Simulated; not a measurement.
# Ta2W3: properties of a relaxed candidate, part 2 of 4

Aim: for this structure of Ta2W3, compute bands, density of states and charges, tighten the relaxation, compute its phonons and get its elastic tensor.

DFT PBE, scalar-relativistic, plane waves, PAW. Earlier steps stand in the parts before.

## Step 3: Relaxing to 0.001 eV/Å, on the response runs' mesh and smearing

The input, input.yaml:

```yaml
crystal:
  lattice:
    - [0.0, 2.3012194855, 11.3610123812]
    - [1.6093371806, 0.0, 11.3610123812]
    - [1.6093371806, 2.3012194855, 0.0]
  atoms:
    - { symbol: Ta, position: [0.6006722865, 0.6006722865, 0.3993277135] }
    - { symbol: Ta, position: [0.3993277135, 0.3993277135, 0.6006722865] }
    - { symbol: W, position: [0.2018286542, 0.2018286542, 0.7981713458] }
    - { symbol: W, position: [0.7981713458, 0.7981713458, 0.2018286542] }
    - { symbol: W, position: [0.0, 0.0, 0.0] }
basis:
  ecutwfc: 420
kpoints:
  mp_grid: { grid: [14, 14, 14] }
hamiltonian:
  xc: pbe
scf:
  occupations: { method: fermi_dirac, width: 0.15 }
output:
  forces: true
  stress: true
  eigenvalues: true
relax:
  adjacent_minimum: "off"
  f_tol: 0.001
  max_steps: 60
  cell: { stress_tol: 0.01 }
```

On the command line:

```bash
$ dft run input.yaml --threads 4 --pin off --max-ram 8192MiB --backend cpu --events-out ev --progress --plain --runs-dir out
```

Standard output:

```text
Warning: RAYON_NUM_THREADS=4 ignored (pool sized by the plan → 4); use --threads N
basis.fft_grid_basis auto: the FFT boxes are laid along the combinations [[1, -1, 0], [0, 1, 0], [0, 0, 1]] of the cell's own vectors, 2.808, 11.474 and 2.808 Å long. The dense box has 20×80×20 points. Along the cell's own vectors, as sized, it would have 80×80×20, 4.00 times as many. basis.fft_grid_basis: typed keeps the cell's own vectors: state it where this run's energies or levels are differenced outside the engine with another run's, or held beside a run that keeps those vectors.
band count auto-derived: 42 (N_el = 68.0; filled up to band 34; 41 by the electrons, moments and atoms)
Engine: dft, x86_64-unknown-linux-gnu
Pseudopotentials: kind: paw
Pseudopotential: Ta, paw, valence charge 13, recommended cutoff 420 eV (normal), Ta.paw
Pseudopotential: W, paw, valence charge 14, recommended cutoff 420 eV (normal), W.paw
Functional definition: PBE
  parameter kappa = 0.804
  parameter beta = 0.06672455060314922
  exchange = pbe_x(kappa = kappa, mu = beta*pi^2/3)
  correlation = pbe_c(beta = beta)
Crystal: 5 atoms, lattice volume = 84.150 Å³
Basis set: ecut = 420 eV, 1643 PW (Γ), FFT grids on a1−a2, a2, a3, exchange–correlation on 40×160×40 points (8 copies of the dense FFT grid, shifted against one another)
Bands: 42, of which v1, the nominal top of the filled ones, is band 34 counted from 1 (33 counted from 0)
Symmetry: 8 space group operations
Space group: Fmmm (ITA 69), of the structure as read, at distance tolerance 4.4e-5 Å
k-points: 428 of 2744
Non-local potential: Ta, projectors of the file, l = 0: 3, l = 1: 2, l = 2: 2, l = 3: 1
Non-local potential: W, projectors of the file, l = 0: 3, l = 1: 2, l = 2: 2, l = 3: 1
PAW form: soft (Blöchl's): semilocal exchange-correlation on the pseudo side does not see the compensation charge
PAW one-centre angular grid: Ta, 590 points (default); XC on 64 Gauss nodes
PAW one-centre angular grid: W, 590 points (default); XC on 64 Gauss nodes
Initial density: superposition of atomic densities (neutral atoms: chi_scale 0, normalization atom), corrected by the library's trained network
Initial wavefunctions: pseudopotential atomic-orbital guess
Functional: x = pbe(κ = 0.804, μ = 0.2195149727645171), c = pbe(β = 0.06672455060314922)
SCF iter   1: F=—  HF=-51019.419344 eV  |F-HF|=—  |Δ(HF+E_count)|=         —  Δρ=5.06e-3  dr2=2.67e-1  ethr=1.77e-3  ⟨swp⟩=4.4  Hψ=66653  notcnv=0
preconditioner: auto → Kerker (q_TF=auto, 2.633 Å⁻¹)  [metal: Δε(μ)=0.001 eV  Ē_g=5.051 eV  σ=0.150 eV  W_gap=0.00  n_scr=24 (ndim 8)  ℏωp=21.4 eV  f_vac=0.000  D(μ)=2.91/eV (n_scr^D=16)]
SCF iter   2: F=—  HF=-51019.409243 eV  |F-HF|=—  |Δ(HF+E_count)|=   1.01e-2  Δρ=2.28e-3  dr2=4.14e-2  ethr=3.93e-4  ⟨swp⟩=1.0  Hψ=21400  notcnv=0
SCF iter   3: F=—  HF=-51019.407065 eV  |F-HF|=—  |Δ(HF+E_count)|=   2.18e-3  Δρ=7.69e-4  dr2=2.92e-3  ethr=6.08e-5  ⟨swp⟩=1.0  Hψ=17976  notcnv=0
SCF iter   4: F=—  HF=-51019.406768 eV  |F-HF|=—  |Δ(HF+E_count)|=   2.98e-4  Δρ=1.83e-4  dr2=1.22e-4  ethr=4.29e-6  ⟨swp⟩=1.1  Hψ=18029  notcnv=0
SCF iter   5: F=—  HF=-51019.406759 eV  |F-HF|=—  |Δ(HF+E_count)|=   8.80e-6  Δρ=7.07e-5  dr2=1.27e-5  ethr=1.79e-7  ⟨swp⟩=2.0  Hψ=22636  notcnv=0
SCF iter   6: F=—  HF=-51019.406760 eV  |F-HF|=—  |Δ(HF+E_count)|=   1.37e-6  Δρ=1.31e-5  dr2=1.24e-7  ethr=1.87e-8  ⟨swp⟩=1.9  Hψ=20878  notcnv=0
SCF iter   7: F=-51019.406760 eV  HF=-51019.406760 eV  |F-HF|=7.25e-9  |Δ(HF+E_count)|=   1.05e-8  Δρ=2.57e-6  dr2=9.63e-9  ethr=1.47e-10  ⟨swp⟩=6.0  Hψ=63276  notcnv=0
SCF 1 converged in 7 iterations: F = -51019.406760 eV  dr2 = 9.63e-9
relax step   1: F+E_penalty+E_count = -51019.40676034 eV  Δ(F+E_penalty+E_count) = +0.000e0 eV  max|allowed force component| = 3.320e-2 eV/Å  Δτ_max = 0.0000 Å  P = +0.385 GPa  Ω = 84.150 Å³  (7 SCF iters, dr2 threshold 1.00e-7 eV, accepted)
Crystal: 5 atoms, lattice volume = 84.683 Å³
Basis set: ecut = 420 eV, 1661 PW (Γ), FFT grids on a1−a2, a2, a3, exchange–correlation on 40×160×40 points (8 copies of the dense FFT grid, shifted against one another)
Initial density: handed on by an earlier stage of this run
Initial wavefunctions: those handed on with the density
iter 1 solved again at ethr=7.79e-5 eV; its pass at ethr=3.10e-3 eV (dr2=5.30e-2 eV) is discarded
SCF iter   1: F=—  HF=-51019.406884 eV  |F-HF|=—  |Δ(HF+E_count)|=         —  Δρ=1.86e-3  dr2=5.30e-2  ethr=7.79e-5  ⟨swp⟩=1.0  Hψ=66176  notcnv=0
preconditioner: auto → Kerker (q_TF=auto, 2.630 Å⁻¹)  [metal: Δε(μ)=0.002 eV  Ē_g=5.016 eV  σ=0.150 eV  W_gap=0.00  n_scr=24 (ndim 8)  ℏωp=21.4 eV  f_vac=0.000  D(μ)=3.00/eV (n_scr^D=24)]
SCF iter   2: F=—  HF=-51019.405222 eV  |F-HF|=—  |Δ(HF+E_count)|=   1.66e-3  Δρ=7.33e-4  dr2=8.33e-3  ethr=7.79e-5  ⟨swp⟩=1.0  Hψ=17976  notcnv=0
SCF iter   3: F=—  HF=-51019.404859 eV  |F-HF|=—  |Δ(HF+E_count)|=   3.63e-4  Δρ=2.81e-4  dr2=5.15e-4  ethr=1.22e-5  ⟨swp⟩=1.0  Hψ=17980  notcnv=0
SCF iter   4: F=—  HF=-51019.404811 eV  |F-HF|=—  |Δ(HF+E_count)|=   4.80e-5  Δρ=4.41e-5  dr2=7.69e-6  ethr=7.57e-7  ⟨swp⟩=1.5  Hψ=20412  notcnv=0
SCF iter   5: F=—  HF=-51019.404811 eV  |F-HF|=—  |Δ(HF+E_count)|=   4.31e-7  Δρ=2.05e-5  dr2=1.03e-6  ethr=7.35e-10  ⟨swp⟩=7.5  Hψ=78047  notcnv=0
SCF iter   6: F=-51019.404811 eV  HF=-51019.404811 eV  |F-HF|=1.53e-8  |Δ(HF+E_count)|=   1.20e-7  Δρ=5.07e-6  dr2=2.54e-8  ethr=7.35e-10  ⟨swp⟩=4.1  Hψ=54148  notcnv=0
SCF 2 converged in 6 iterations: F = -51019.404811 eV  dr2 = 2.54e-8
relax step   2: F+E_penalty+E_count = -51019.40481100 eV  Δ(F+E_penalty+E_count) = +1.949e-3 eV  max|allowed force component| = 4.687e-2 eV/Å  Δτ_max = 0.0029 Å  P = -1.255 GPa  Ω = 84.683 Å³  energy of the carried Pulay correction = -2.202e-4 eV  (6 SCF iters, dr2 threshold 5.00e-7 eV, rejected (line search))
Crystal: 5 atoms, lattice volume = 84.283 Å³
Basis set: ecut = 420 eV, 1659 PW (Γ), FFT grids on a1−a2, a2, a3, exchange–correlation on 40×160×40 points (8 copies of the dense FFT grid, shifted against one another)
iter 1 solved again at ethr=4.15e-5 eV; its pass at ethr=3.10e-3 eV (dr2=2.82e-2 eV) is discarded
SCF iter   1: F=—  HF=-51019.408172 eV  |F-HF|=—  |Δ(HF+E_count)|=         —  Δρ=1.35e-3  dr2=2.81e-2  ethr=4.15e-5  ⟨swp⟩=1.0  Hψ=65756  notcnv=0
preconditioner: auto → Kerker (q_TF=auto, 2.632 Å⁻¹)  [metal: Δε(μ)=0.005 eV  Ē_g=5.046 eV  σ=0.150 eV  W_gap=0.01  n_scr=24 (ndim 8)  ℏωp=21.4 eV  f_vac=0.000  D(μ)=2.94/eV (n_scr^D=16)]
SCF iter   2: F=—  HF=-51019.407263 eV  |F-HF|=—  |Δ(HF+E_count)|=   9.08e-4  Δρ=5.14e-4  dr2=4.45e-3  ethr=4.14e-5  ⟨swp⟩=1.0  Hψ=17976  notcnv=0
SCF iter   3: F=—  HF=-51019.407074 eV  |F-HF|=—  |Δ(HF+E_count)|=   1.90e-4  Δρ=2.00e-4  dr2=2.61e-4  ethr=6.54e-6  ⟨swp⟩=1.0  Hψ=17981  notcnv=0
SCF iter   4: F=—  HF=-51019.407049 eV  |F-HF|=—  |Δ(HF+E_count)|=   2.51e-5  Δρ=3.57e-5  dr2=5.79e-6  ethr=3.84e-7  ⟨swp⟩=1.6  Hψ=21048  notcnv=0
SCF iter   5: F=—  HF=-51019.407050 eV  |F-HF|=—  |Δ(HF+E_count)|=   1.47e-6  Δρ=1.82e-5  dr2=7.21e-7  ethr=8.51e-9  ⟨swp⟩=2.0  Hψ=22591  notcnv=0
SCF iter   6: F=—  HF=-51019.407050 eV  |F-HF|=—  |Δ(HF+E_count)|=   7.93e-8  Δρ=3.57e-6  dr2=9.66e-9  ethr=1.06e-9  ⟨swp⟩=2.0  Hψ=22163  notcnv=0
SCF iter   7: F=—  HF=-51019.407050 eV  |F-HF|=—  |Δ(HF+E_count)|=  3.71e-10  Δρ=8.03e-7  dr2=8.23e-10  ethr=1.42e-11  ⟨swp⟩=2.2  Hψ=25401  notcnv=0
SCF iter   8: F=—  HF=-51019.407050 eV  |F-HF|=—  |Δ(HF+E_count)|=  1.46e-11  Δρ=1.12e-7  dr2=9.36e-12  ethr=1.21e-12  ⟨swp⟩=1.3  Hψ=18313  notcnv=0
SCF iter   9: F=-51019.407050 eV  HF=-51019.407050 eV  |F-HF|=1.46e-11  |Δ(HF+E_count)|=  7.28e-12  Δρ=1.74e-8  dr2=3.29e-13  ethr=1.00e-12  ⟨swp⟩=6.1  Hψ=72576  notcnv=0
the search or the solves at the SCF's close seem to have found levels that the self-consistency loop had missed (the run counts 2). By its estimate they hold under 1e-12 electrons; where the run keeps them, the occupations were computed again with them
SCF 3 converged in 9 iterations: F = -51019.407050 eV  dr2 = 3.29e-13
relax step   3: F+E_penalty+E_count = -51019.40705031 eV  Δ(F+E_penalty+E_count) = -2.900e-4 eV  max|allowed force component| = 2.438e-3 eV/Å  Δτ_max = 0.0010 Å  P = -0.039 GPa  Ω = 84.283 Å³  energy of the carried Pulay correction = -5.525e-5 eV  (9 SCF iters, accepted)
Crystal: 5 atoms, lattice volume = 84.260 Å³
iter 1 solved again at ethr=1.03e-7 eV; its pass at ethr=3.10e-3 eV (dr2=7.00e-5 eV) is discarded
SCF iter   1: F=—  HF=-51019.407075 eV  |F-HF|=—  |Δ(HF+E_count)|=         —  Δρ=9.79e-5  dr2=7.23e-5  ethr=1.03e-7  ⟨swp⟩=2.2  Hψ=77923  notcnv=0
preconditioner: auto → Kerker (q_TF=auto, 2.633 Å⁻¹)  [metal: Δε(μ)=0.001 eV  Ē_g=5.047 eV  σ=0.150 eV  W_gap=0.00  n_scr=24 (ndim 8)  ℏωp=21.4 eV  f_vac=0.000  D(μ)=2.95/eV (n_scr^D=16)]
SCF iter   2: F=—  HF=-51019.407074 eV  |F-HF|=—  |Δ(HF+E_count)|=   1.25e-6  Δρ=3.68e-5  dr2=9.36e-6  ethr=1.03e-7  ⟨swp⟩=1.0  Hψ=17986  notcnv=0
SCF iter   3: F=—  HF=-51019.407071 eV  |F-HF|=—  |Δ(HF+E_count)|=   2.85e-6  Δρ=1.43e-5  dr2=9.34e-7  ethr=1.38e-8  ⟨swp⟩=1.0  Hψ=17977  notcnv=0
SCF iter   4: F=—  HF=-51019.407071 eV  |F-HF|=—  |Δ(HF+E_count)|=   8.87e-8  Δρ=5.22e-6  dr2=7.53e-8  ethr=1.37e-9  ⟨swp⟩=1.8  Hψ=19222  notcnv=0
SCF iter   5: F=-51019.407071 eV  HF=-51019.407071 eV  |F-HF|=1.96e-9  |Δ(HF+E_count)|=   1.17e-8  Δρ=1.64e-6  dr2=3.02e-9  ethr=4.37e-11  ⟨swp⟩=4.2  Hψ=54895  notcnv=0
SCF 4 converged in 5 iterations: F = -51019.407071 eV  dr2 = 3.02e-9
relax step   4: F+E_penalty+E_count = -51019.40707108 eV  Δ(F+E_penalty+E_count) = -2.077e-5 eV  max|allowed force component| = 2.437e-3 eV/Å  Δτ_max = 0.0000 Å  P = +0.029 GPa  Ω = 84.260 Å³  energy of the carried Pulay correction = -4.564e-5 eV  (5 SCF iters, dr2 threshold 2.97e-8 eV, accepted)
Crystal: 5 atoms, lattice volume = 84.267 Å³
Basis set: ecut = 420 eV, 1653 PW (Γ), FFT grids on a1−a2, a2, a3, exchange–correlation on 40×160×40 points (8 copies of the dense FFT grid, shifted against one another)
iter 1 solved again at ethr=1.48e-8 eV; its pass at ethr=3.10e-3 eV (dr2=1.01e-5 eV) is discarded
SCF iter   1: F=—  HF=-51019.407076 eV  |F-HF|=—  |Δ(HF+E_count)|=         —  Δρ=8.40e-5  dr2=1.13e-5  ethr=1.48e-8  ⟨swp⟩=2.5  Hψ=78258  notcnv=0
preconditioner: auto → Kerker (q_TF=auto, 2.632 Å⁻¹)  [metal: Δε(μ)=0.001 eV  Ē_g=5.046 eV  σ=0.150 eV  W_gap=0.00  n_scr=24 (ndim 8)  ℏωp=21.4 eV  f_vac=0.000  D(μ)=2.95/eV (n_scr^D=16)]
SCF iter   2: F=—  HF=-51019.407075 eV  |F-HF|=—  |Δ(HF+E_count)|=   1.01e-6  Δρ=4.40e-5  dr2=1.75e-6  ethr=1.48e-8  ⟨swp⟩=1.5  Hψ=18474  notcnv=0
SCF iter   3: F=—  HF=-51019.407075 eV  |F-HF|=—  |Δ(HF+E_count)|=   3.42e-7  Δρ=1.41e-5  dr2=3.68e-7  ethr=2.57e-9  ⟨swp⟩=1.7  Hψ=19655  notcnv=0
SCF iter   4: F=-51019.407075 eV  HF=-51019.407075 eV  |F-HF|=4.69e-9  |Δ(HF+E_count)|=   5.35e-8  Δρ=2.66e-6  dr2=7.43e-9  ethr=2.78e-11  ⟨swp⟩=4.0  Hψ=66851  notcnv=0
SCF 5 converged in 4 iterations: F = -51019.407075 eV  dr2 = 7.43e-9
relax step   5: F+E_penalty+E_count = -51019.40707467 eV  Δ(F+E_penalty+E_count) = -3.589e-6 eV  max|allowed force component| = 2.123e-3 eV/Å  Δτ_max = 0.0002 Å  P = +0.004 GPa  Ω = 84.267 Å³  energy of the carried Pulay correction = -4.853e-5 eV  (4 SCF iters, dr2 threshold 1.89e-8 eV, accepted)
Crystal: 5 atoms, lattice volume = 84.269 Å³
iter 1 solved again at ethr=5.09e-10 eV; its pass at ethr=3.10e-3 eV (dr2=3.46e-7 eV) is discarded
SCF iter   1: F=—  HF=-51019.407075 eV  |F-HF|=—  |Δ(HF+E_count)|=         —  Δρ=1.90e-5  dr2=3.66e-7  ethr=5.09e-10  ⟨swp⟩=3.0  Hψ=83723  notcnv=0
SCF iter   2: F=—  HF=-51019.407075 eV  |F-HF|=—  |Δ(HF+E_count)|=   1.57e-7  Δρ=1.03e-5  dr2=5.68e-8  ethr=5.09e-10  ⟨swp⟩=1.6  Hψ=18667  notcnv=0
SCF iter   3: F=—  HF=-51019.407075 eV  |F-HF|=—  |Δ(HF+E_count)|=   3.78e-9  Δρ=3.17e-6  dr2=9.05e-9  ethr=8.35e-11  ⟨swp⟩=1.1  Hψ=18025  notcnv=0
SCF iter   4: F=-51019.407075 eV  HF=-51019.407075 eV  |F-HF|=2.11e-10  |Δ(HF+E_count)|=  7.86e-10  Δρ=5.62e-7  dr2=3.32e-10  ethr=2.85e-12  ⟨swp⟩=4.5  Hψ=56077  notcnv=0
SCF 6 converged in 4 iterations: F = -51019.407075 eV  dr2 = 3.32e-10
relax step   6: F+E_penalty+E_count = -51019.40707518 eV  Δ(F+E_penalty+E_count) = -5.136e-7 eV  max|allowed force component| = 5.711e-4 eV/Å  Δτ_max = 0.0001 Å  P = +0.000 GPa  Ω = 84.269 Å³  energy of the carried Pulay correction = -4.918e-5 eV  (4 SCF iters, dr2 threshold 1.94e-9 eV, accepted)
Initial wavefunctions: pseudopotential atomic-orbital guess (no wavefunctions were taken with the density)
iter 1 solved again at ethr=2.99e-9 eV; its pass at ethr=3.10e-3 eV (dr2=2.03e-6 eV) is discarded
SCF iter   1: F=—  HF=-51019.407120 eV  |F-HF|=—  |Δ(HF+E_count)|=         —  Δρ=7.06e-5  dr2=8.91e-8  ethr=2.99e-9  ⟨swp⟩=4.1  Hψ=124740  notcnv=0
SCF iter   2: F=—  HF=-51019.407126 eV  |F-HF|=—  |Δ(HF+E_count)|=   5.31e-6  Δρ=3.59e-5  dr2=2.30e-8  ethr=1.31e-10  ⟨swp⟩=1.3  Hψ=18325  notcnv=0
SCF iter   3: F=—  HF=-51019.407127 eV  |F-HF|=—  |Δ(HF+E_count)|=   1.76e-6  Δρ=2.59e-7  dr2=8.93e-11  ethr=3.39e-11  ⟨swp⟩=1.0  Hψ=17976  notcnv=0
SCF iter   4: F=—  HF=-51019.407127 eV  |F-HF|=—  |Δ(HF+E_count)|=  2.18e-11  Δρ=1.10e-7  dr2=5.23e-12  ethr=1.00e-12  ⟨swp⟩=1.2  Hψ=18260  notcnv=0
SCF iter   5: F=-51019.407127 eV  HF=-51019.407127 eV  |F-HF|=1.46e-11  |Δ(HF+E_count)|=  7.28e-12  Δρ=3.03e-8  dr2=9.46e-13  ethr=1.00e-12  ⟨swp⟩=5.9  Hψ=71396  notcnv=0
SCF 7 converged in 5 iterations: F = -51019.407127 eV  dr2 = 9.46e-13
relax step   7: F+E_penalty+E_count = -51019.40712727 eV  Δ(F+E_penalty+E_count) = -5.209e-5 eV  max|allowed force component| = 5.746e-4 eV/Å  Δτ_max = 0.0000 Å  P = +0.000 GPa  Ω = 84.269 Å³  stress off target by 8.21e-4 GPa  SCF on the basis re-selected at this cell (its energy is not comparable with the rows above)  (5 SCF iters)
basis re-selected at this cell: Δ(F+E_penalty+E_count) = -5.209e-5 eV, ΔP = +0.000 GPa vs the last step (what re-selecting the basis moved, of the pressure what is left beyond the Pulay correction that the steps carried, after the strain that the cell walked since its last selection, with what the two solves' SCF thresholds leave and, on support functions, any second-order correction that the steps lacked; it is no measure of the basis error at this ecutwfc). This SCF's stress stands 8.21e-4 GPa from its target on what of the cell is left free (relax.cell.stress_tol is 1.00e-2 GPa) and its largest allowed force component is 5.75e-4 eV/Å (relax.f_tol is 1.00e-3 eV/Å): within both
SCF converged after 5 iterations
Free energy (F): -51019.407127 eV
Harris-Foulkes:  -51019.407127 eV  (|F-HF|=1.46e-11)
Internal energy: -51019.182922 eV  (E = F + TS)
E sigma→0 (E₀):  -51019.295025 eV
Entropy (-TS):   -0.224205 eV (-44.841 meV/atom)
Fermi energy:    20.454411 eV
--- Per-component energies (eV) ---
  E_band       = -474.316667
  E_kinetic    = 2080.116687
  E_local      = -2979.661000  (includes V_loc(G=0)·N_el)
  E_nonlocal   = 32.016114
  E_hartree    = 1059.215853
  E_xc         = -1237.267111
  E_vxc        = -1123.887282  (∫ρ·V_xc dr)
  E_paw        = -42481.011714  (= ΣΔE_a)
  E_vpaw       = -601.333014  (= ΣTr[D̂ρ^β])
  E_aug_tail   = 0.000118  (compensation charges beyond the density's cutoff)
  E_ewald      = -7492.591869
  E_smearing   = -0.224205  (= −TS)
  E_closure    = -0.000000  (closes the sum)
  Σ components = -51019.407127   (vs F -51019.407127, Δ=0.00e0)
--- Forces (eV/Å), atoms counted from 1 ---
  atom   1  Ta    -0.00000000     0.00000000    -0.00026936
  atom   2  Ta     0.00000000    -0.00000000     0.00026936
  atom   3  W      0.00000000     0.00000000     0.00057462
  atom   4  W     -0.00000000    -0.00000000    -0.00057462
  atom   5  W     -0.00000000     0.00000000     0.00000000
  max |Σ_I F_I| component: 1.08e-19 eV/Å
--- Stress (GPa, compression-positive) ---
       -0.000219       0.000000       0.000000
        0.000000       0.000821      -0.000000
        0.000000      -0.000000       0.000632
  P = ⅓ Tr σ = 0.0004 GPa (0.004 kbar)
--- Band table (eV; the first three rows and the last of 428) ---
  k-point 0: bands = ["-53.1817", "-53.1097", "-52.9729", "-46.6182", "-46.6177", "-17.7647", "-17.2975", "-17.2178", "-17.1133", "-16.9771", "-16.9289", "-16.9266", "-16.9218", "-16.7496", "-13.2490", "-13.1821", "-12.7557", "-12.7486", "-12.5474", "-12.5473", "11.8223", "13.3662", "13.6686", "15.1625", "15.4212", "17.8767", "18.3444", "19.1460", "19.6041", "19.9136", "19.9775", "20.0512", "20.2502", "20.5537", "20.7715", "20.8221", "21.5610", "22.3335", "22.4591", "22.6913", "23.0501", "23.1583"]
  k-point 1: bands = ["-53.1784", "-53.1081", "-52.9705", "-46.6146", "-46.6141", "-17.7558", "-17.2954", "-17.2542", "-17.0939", "-17.0021", "-16.9469", "-16.9447", "-16.9432", "-16.7698", "-13.2404", "-13.1793", "-12.7834", "-12.7786", "-12.5744", "-12.5744", "12.0006", "13.4900", "13.8516", "15.3334", "15.5964", "17.9025", "18.3720", "19.1376", "19.4829", "19.6704", "19.8880", "20.1073", "20.2329", "20.4134", "20.5829", "20.6320", "21.8657", "22.2398", "22.5059", "22.6763", "23.0607", "23.1282"]
  k-point 2: bands = ["-53.1688", "-53.1038", "-52.9635", "-46.6042", "-46.6038", "-17.7324", "-17.3561", "-17.2705", "-17.0981", "-17.0698", "-17.0227", "-16.9927", "-16.9587", "-16.8061", "-13.2170", "-13.1714", "-12.8906", "-12.8886", "-12.6204", "-12.6198", "12.5128", "13.8437", "14.3282", "15.8000", "16.0729", "17.9420", "18.4067", "19.0521", "19.1772", "19.2977", "19.6793", "19.8098", "19.8904", "20.1179", "20.1373", "21.0651", "22.1676", "22.3271", "22.5072", "22.8749", "22.9970", "23.1952"]
  k-point 427: bands = ["-53.1817", "-53.1097", "-52.9729", "-46.6182", "-46.6177", "-17.7656", "-17.2926", "-17.2178", "-17.1174", "-16.9770", "-16.9289", "-16.9266", "-16.9218", "-16.7496", "-13.2430", "-13.1880", "-12.7554", "-12.7489", "-12.5474", "-12.5473", "12.1467", "12.4480", "14.6458", "14.9578", "15.3235", "17.8430", "18.4927", "18.9202", "19.4083", "19.7770", "20.1874", "20.2008", "20.2465", "20.3427", "20.3897", "20.8997", "21.8302", "22.6307", "22.6613", "22.8225", "23.0560", "23.3280"]
--- Relaxed structure (6 steps of the walk, 5 accepted, 1 SCFs on fresh bases) ---
  F+E_penalty+E_count = -51019.40712727 eV   max|allowed force component| = 5.746e-4 eV/Å   (the final SCF, on the basis selected at the relaxed cell)
  cell:  # Å, volume = 84.2685 Å³
    - [2.2879159749492083e-33, 2.298827535797387, 11.37447040228859]
    - [1.61137992095747, 9.154221226869196e-20, 11.37447040228859]
    - [1.61137992095747, 2.298827535797387, 1.8542249189613713e-20]
  atoms:
    - { symbol: Ta, position: [0.6007082863297916, 0.6007082863297918, 0.3992917136702083] }
    - { symbol: Ta, position: [0.39929171367020844, 0.39929171367020866, 0.6007082863297915] }
    - { symbol: W, position: [0.20177797602610947, 0.2017779760261097, 0.7982220239738904] }
    - { symbol: W, position: [0.7982220239738906, 0.7982220239738909, 0.20177797602610925] }
    - { symbol: W, position: [-2.9822446057922376e-22, -2.982244605792165e-22, 2.982244605792165e-22] }
```

Run time: 2.9 min. Hardware: 4 threads of Intel Xeon at 2.70GHz, shared host; peak memory 1.3 GiB.

Step by step:

| step | energy from step 1 (eV/cell) | largest force component (eV/Å) | pressure (GPa) | volume (Å³) |
| --- | --- | --- | --- | --- |
| 1 | 0.0000 | 0.0332 | 0.38 | 84.15 |
| 2 | 0.0019 | 0.0469 | -1.26 | 84.68 |
| 3 | -0.0003 | 0.0024 | -0.04 | 84.28 |
| 4 | -0.0003 | 0.0024 | 0.03 | 84.26 |
| 5 | -0.0003 | 0.0021 | 0.00 | 84.27 |
| 6 | -0.0003 | 0.0006 | 0.00 | 84.27 |
| 7 | -0.0004 | 0.0006 | 0.00 | 84.27 |

Step 1 is the start. Step 7 repeats the geometry before it on a plane-wave basis chosen anew for that cell, so its energy need not be comparable with the rows above. Step 2 was tried and not accepted.

Lengths and angles in the start's conventional setting:

|  | before | after | change |
| --- | --- | --- | --- |
| a (Å) | 3.219 | 3.223 | +0.1 % |
| b (Å) | 4.602 | 4.598 | -0.1 % |
| c (Å) | 22.722 | 22.749 | +0.1 % |
| volume (Å³/atom) | 16.83 | 16.85 | +0.1 % |
| shortest distance (Å) | 2.717 | 2.722 | +0.2 % |
| space group (0.01 Å) | Fmmm | Fmmm | same |

The run keeps the 8 symmetry operations of the start, so it could not have lowered the symmetry.

(Continued in part 3 of 4.)
